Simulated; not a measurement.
**GeNH2 (doublet): trial inputs and their diagnosis at twist about Ge1–N2 = 75.1°**

2 inputs are run for GeNH2 (doublet) as typed; the log has to tell whether the result can be used and what must change.

Computed with an electronic-structure code, Gaussian basis. Level: the settings change from run to run.

41 further runs of the same task are left out: 18 for a known fault of the program, 4 for a mislabelled method, 14 that didn't finish, 5 set aside as unsound or not needed.

## 1. What is computed

The geometry derives from a PBE0/def2-TZVP stationary point (not a proven minimum). One half is turned about the bond named; the halves are rigid. No spin-orbit coupling is included. 

4 atoms, charge 0, spin multiplicity 2.

Atoms are counted from 1 here; the program's logs count them from 0.

Bond lengths: Ge1–N2 1.713 Å, Ge1–H3 1.581 Å, N2–H4 1.013 Å. Angles: N2–Ge1–H3 106.3°, Ge1–N2–H4 127.4°.

## 2. Input 1

in.yaml

```yaml
crystal:
  periodic: [false, false, false]
  atoms:
    - {symbol: Ge, position_ang: [0.008849, -0.057311, 0.286700]}
    - {symbol: N, position_ang: [0.008849, 0.192437, -1.407781]}
    - {symbol: H, position_ang: [0.008849, 1.378869, 0.947615]}
    - {symbol: H, position_ang: [-0.769564, 0.077206, -2.046406]}
basis:
  gaussian: {orbitals: STO-3G}
magnetization: {spin_polarized: false, initial_magnetization: 1}
correlation: {method: fic_nevpt4_sd, electrons: outside_noble_gas, active_space: {window: {electrons: 7, orbitals: 6}}}
symmetry: c1
```

Run with:

```
$ dft run in.yaml --threads 1 --pin off --events-out ev --progress --plain --max-ram 2393MiB
```

What it wrote:

```text
Error: YAML parse error: error: line 12 column 1: unknown field `symmetry`, expected one of crystal, accuracy, basis, kpoints, hamiltonian, magnetization, projection, total_charge, correlation, batch, efield, external_charges, scf, relax, neb, saddle, md, ramp, phonons, dielectric, real_time, elastic, magnetic_configurations, gw, evaluate, workflow, output, checkpoint, execution
  --> <input>:12:1
   |
10 | magnetization: {spin_polarized: false, initial_magnetization: 1}
11 | correlation: {method: fic_nevpt4_sd, electrons: outside_noble_gas…
12 | symmetry: c1
   | ^ unknown field `symmetry`, expected one of crystal, accuracy, basis, kpoints, hamiltonian, magnetization, projection, total_charge, correlation, batch, efield, external_charges, scf, relax, neb, saddle, md, ramp, phonons, dielectric, real_time, elastic, magnetic_configurations, gw, evaluate, workflow, output, checkpoint, execution
```

It took 0.03 s on 1 thread of Intel Xeon Platinum 8488C, shared host.

**Diagnosis.** The run was refused. The input holds a key that the program doesn't read here. Fix: remove it or spell it as the reference does.

## 3. Input 2

in.yaml

```yaml
crystal:
  periodic: [false, false, false]
  atoms:
    - {symbol: Ge, position_ang: [0.008849, -0.057311, 0.286700]}
    - {symbol: N, position_ang: [0.008849, 0.192437, -1.407781]}
    - {symbol: H, position_ang: [0.008849, 1.378869, 0.947615]}
    - {symbol: H, position_ang: [-0.769564, 0.077206, -2.046406]}
basis:
  gaussian: {orbitals: STO-3G}
magnetization: {spin_polarized: false, initial_magnetization: 1}
correlation: {method: sc_nevpt2, electrons: valence, active_space: {window: {electrons: 3, orbitals: 3}, states: [{multiplicity: 2, weights: [-1, 1]}]}}
scf: {omitted_lower_state_checks: [cluster_reference]}
```

Launched as before.

What it wrote:

```text
Error: set 0 asks for 2 states and needs as many positive weights; it has [-1.0, 1.0]
```

It took 0.03 s on 1 thread of Intel Xeon Platinum 8488C, shared host.

Diagnosis: The run was refused. The list of states asked for (weights, spin or count) can't be met. Cure: mend what the message names.

## 4. How the runs ended

```tsv
input	level	ended	cause	time
1	NEVPT4(SD)(7,6)/STO-3G	refused	the input holds a key that the program doesn't read here	0.03 s
2	NEVPT2(3,3)/STO-3G	refused	the list of states asked for (weights, spin or count) can't be met	0.03 s
```

2 refused.
